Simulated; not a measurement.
**UB3LYP/6-31G(d) (Cartesian functions) run of C2H3Ge (SMILES [C]#[C][GeH3])**

What is the vertical doublet–quartet gap of C2H3Ge at UB3LYP/6-31G* (Cartesian functions)? 

Program for the calculation: unnamed code.

55 further runs of the same task are left out: 6 that didn't finish, 49 set aside as unsound or not needed. Runs told in other sessions of the task aren't counted.

### Step 1. The molecule

The species is C2H3Ge (6 atoms), meant as a doublet with charge 0. As SMILES, `[C]#[C][GeH3]`. The coordinates come from a PBE0-D4/def2-TZVP relaxation.

Bond lengths: C1–C2 1.211 Å, C2–Ge3 1.905 Å, Ge3–H4 1.532 Å, Ge3–H5 1.532 Å, Ge3–H6 1.532 Å. Angles: C1–C2–Ge3 180.0°, C2–Ge3–H4 108.1°, C2–Ge3–H5 108.1°, C2–Ge3–H6 108.1°, H4–Ge3–H5 110.8°, H4–Ge3–H6 110.8°, H5–Ge3–H6 110.8°.

### Step 2. A single-point energy at UB3LYP/6-31G(d) (Cartesian functions)

File molecule.yaml:

```yaml
crystal:
  periodic: [false, false, false]
  atoms:
    - {symbol: C, position_ang: [1.063000, -1.993700, 1.127200]}
    - {symbol: C, position_ang: [0.554800, -1.039400, 0.581600]}
    - {symbol: Ge, position_ang: [-0.244200, 0.461100, -0.277700]}
    - {symbol: H, position_ang: [-1.482100, -0.028100, -1.035900]}
    - {symbol: H, position_ang: [0.783700, 1.059700, -1.242900]}
    - {symbol: H, position_ang: [-0.633000, 1.476400, 0.801400]}
basis:
  gaussian: {orbitals: "6-31G*"}
magnetization: {spin_polarized: true, initial_magnetization: 1}
hamiltonian: {xc: {name: B3LYP}}
accuracy: high
output: {orbitals: {seedname: orbitals}}
```

The run is started by

```
$ dft run molecule.yaml --threads 1 --pin off --max-ram 3480MiB --events-out events.jsonl --progress --plain --runs-dir runs
```

The program printed:

```text
Warning: RAYON_NUM_THREADS=1 ignored (pool sized by the plan → 1); use --threads N
Functional definition: B3LYP
  name "B3LYP"
  parameter a0 = 0.2
  parameter ax = 0.72
  parameter ac = 0.81
  exchange = (1 - a0 - ax)*slater_x + ax*b88_x + a0*exact_x
  correlation = (1 - ac)*vwn_rpa_c + ac*lyp_c
1415 factors; integrals over basis functions are off by at most 4.2e-9 eV
mean field evaluation 1: about -58625.7260 eV, gradient 2.8e1 eV
mean field evaluation 2: about -58621.7236 eV, gradient 3.9e1 eV
mean field evaluation 4: about -58629.1142 eV, gradient 1.9e0 eV
mean field evaluation 8: about -58629.2094 eV, gradient 1.3e-1 eV
mean field evaluation 16: about -58629.2100 eV, gradient 1.7e-4 eV
mean field evaluation 32: about -58628.6233 eV, gradient 8.1e0 eV
mean field -58629.21003129 eV, -2154.5837283439 hartree, gradient 7.4e-8 eV, S^2 0.772957; 2 other end points of the search recorded, 0 dependent functions left out
reference -58629.21006908 eV, -2154.5837297328 hartree; 24, 23 occupied and 47, 48 virtual orbitals, 1415 factors
Total energy: -58629.21006908 eV, -2154.5837297328 hartree
```

Run time: 13 s. Hardware: 1 thread of Arm Neoverse V1, shared host; peak memory 0.29 GiB.

### Step 3. The quartet, same level

File run.yaml:

```yaml
crystal:
  periodic: [false, false, false]
  atoms:
    - {symbol: C, position_ang: [1.063000, -1.993700, 1.127200]}
    - {symbol: C, position_ang: [0.554800, -1.039400, 0.581600]}
    - {symbol: Ge, position_ang: [-0.244200, 0.461100, -0.277700]}
    - {symbol: H, position_ang: [-1.482100, -0.028100, -1.035900]}
    - {symbol: H, position_ang: [0.783700, 1.059700, -1.242900]}
    - {symbol: H, position_ang: [-0.633000, 1.476400, 0.801400]}
basis:
  gaussian:
    orbitals: "6-31G*"
magnetization:
  spin_polarized: true
  initial_magnetization: 3
hamiltonian:
  xc: {name: B3LYP}
accuracy: high
output: {orbitals: {seedname: orbitals}}
```

The run is started by

```
$ dft run run.yaml --threads 1 --pin off --max-ram 3480MiB --events-out events.jsonl --progress --plain --runs-dir runs
```

The program printed, shortened:

```text
Warning: RAYON_NUM_THREADS=1 ignored (pool sized by the plan → 1); use --threads N
[... 7 set-up lines as earlier in the session ...]
1415 factors; integrals over basis functions are off by at most 4.2e-9 eV
mean field evaluation 1: about -58617.7349 eV, gradient 3.2e1 eV
mean field evaluation 2: about -58600.8077 eV, gradient 5.5e1 eV
mean field evaluation 4: about -58623.7891 eV, gradient 4.1e0 eV
mean field evaluation 8: about -58624.0339 eV, gradient 6.2e-1 eV
mean field evaluation 16: about -58624.0466 eV, gradient 1.7e-3 eV
mean field evaluation 32: about -58624.0467 eV, gradient 9.2e-4 eV
mean field evaluation 64: about -58623.8324 eV, gradient 1.3e0 eV
mean field -58624.04660006 eV, -2154.3939757461 hartree, gradient 2.8e-8 eV, S^2 3.761742; 6 other end points of the search recorded, 0 dependent functions left out
reference -58624.04663855 eV, -2154.3939771606 hartree; 25, 22 occupied and 46, 49 virtual orbitals, 1415 factors
Total energy: -58624.04663855 eV, -2154.3939771606 hartree
```

Run time: 80 s. Hardware: 1 thread of Arm Neoverse V1, shared host; peak memory 0.37 GiB.

### Step 4. Results

At UB3LYP/6-31G* (Cartesian functions):

| quantity | value |
| --- | --- |
| doublet: total energy | -2154.58373 Eh |
| doublet: HOMO energy (highest over α and β) | -7.67 eV |
| doublet: LUMO energy (lowest over α and β) | -4.87 eV |
| doublet: ⟨S²⟩ | 0.773 |
| quartet: total energy | -2154.39398 Eh |
| quartet: HOMO energy (highest over α and β) | -2.69 eV |
| quartet: ⟨S²⟩ | 3.762 |
| vertical energy of the quartet above the doublet | 5.163 eV |

**Reading.** At this shape the quartet lies 5.16 eV (119 kcal/mol) above the doublet.
